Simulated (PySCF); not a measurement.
# wB97M-V/def2-TZVPPD (core potential) run of CsNa (NaCs)

What is the energy change on altering one bond length of CsNa (NaCs) at wB97M-V/def2-TZVPPD (core potential)? The job is set up through a Python script.

The results are computed with PySCF 2.14.0.

5 further runs of the same task are left out: 5 set aside as unsound or not needed.

## Step 1: The system as given

CsNa has 2 atoms, charge 0, and is taken as a singlet. As SMILES, `[Na][Cs]`. The shape is that of a PBE0-D4/def2-TZVP optimisation.

Bond lengths: Na1–Cs2 3.905 Å.

## Step 2: A single-point energy at wB97M-V/def2-TZVPPD (core potential)

start.xyz reads:

```xyz
2
CsNa
Na     0.000000     0.000000    -0.259290
Cs     0.000000     0.000000     3.645610
```

input.py reads:

```python
from pyscf import gto, dft

mol = gto.M(
    atom='start.xyz',
    max_memory=1860,
    basis='def2-tzvppd',
    verbose=3,
    charge=0,
    ecp={'Cs': 'def2-svp'},
    spin=0,
)

mf = dft.RKS(mol)
mf.xc = 'wb97m-v'
mf.nlcgrids.level = 1
mf.conv_tol = 1e-10
mf.grids.level = 5
mf.kernel()
if not mf.converged:
    mf = mf.newton().run(mf.mo_coeff, mf.mo_occ)

energy = mf.e_tot
print(f'total energy: {energy:.8f} hartree')
```

Launch:

```sh
$ OMP_NUM_THREADS=1 python input.py
```

The log of the run:

```text
converged SCF energy = -182.349040937462
total energy: -182.34904094 hartree
```

It took 18 s on 1 thread of Arm Neoverse V2, shared host; peak memory 0.39 GiB.

## Step 3: The distorted shape

run.py reads:

```python
from pyscf import gto, dft

mol = gto.M(
    atom='''
Na       0.000000       0.000000      -2.211790
Cs       0.000000       0.000000       3.645610
''',
    basis='def2-tzvppd',
    verbose=3,
    max_memory=1860,
    ecp={'Cs': 'def2-svp'},
    spin=0,
)

ks = dft.RKS(mol, xc='wb97m-v')
ks.conv_tol = 1e-10
ks.nlcgrids.level = 1
ks.grids.level = 5
ks.kernel()
if not ks.converged:
    ks = ks.newton().run(ks.mo_coeff, ks.mo_occ)

energy = ks.e_tot
print(f'total energy: {energy:.8f} hartree')
```

Launch:

```sh
$ OMP_NUM_THREADS=1 python run.py
```

The log of the run:

```text
converged SCF energy = -182.323367878278
total energy: -182.32336788 hartree
```

Wall time 17 s (1 thread of Arm Neoverse V2, shared host); peak memory 0.38 GiB.

## Step 4: What came out

At wB97M-V/def2-TZVPPD (core potential):

| quantity | value |
| --- | --- |
| first shape: total energy | -182.34904 Eh |
| first shape: dipole moment | 5.68 D |
| first shape: HOMO energy | -4.06 eV |
| first shape: LUMO energy | -0.42 eV |
| first shape: HOMO–LUMO gap | 3.64 eV |
| distorted shape: total energy | -182.32337 Eh |
| distorted shape: dipole moment | 8.42 D |
| distorted shape: HOMO energy | -3.51 eV |
| distorted shape: LUMO energy | -0.89 eV |
| distorted shape: HOMO–LUMO gap | 2.61 eV |
| energy change with the Na1–Cs2 bond stretched from 3.905 to 5.857 Å | 0.699 eV |

With the Na1–Cs2 bond stretched from 3.905 to 5.857 Å the energy rises by 0.70 eV (67.4 kJ/mol). The first shape isn't relaxed at this level, so the change isn't measured from a minimum. A restricted reference can't describe the breaking bond well at this length.
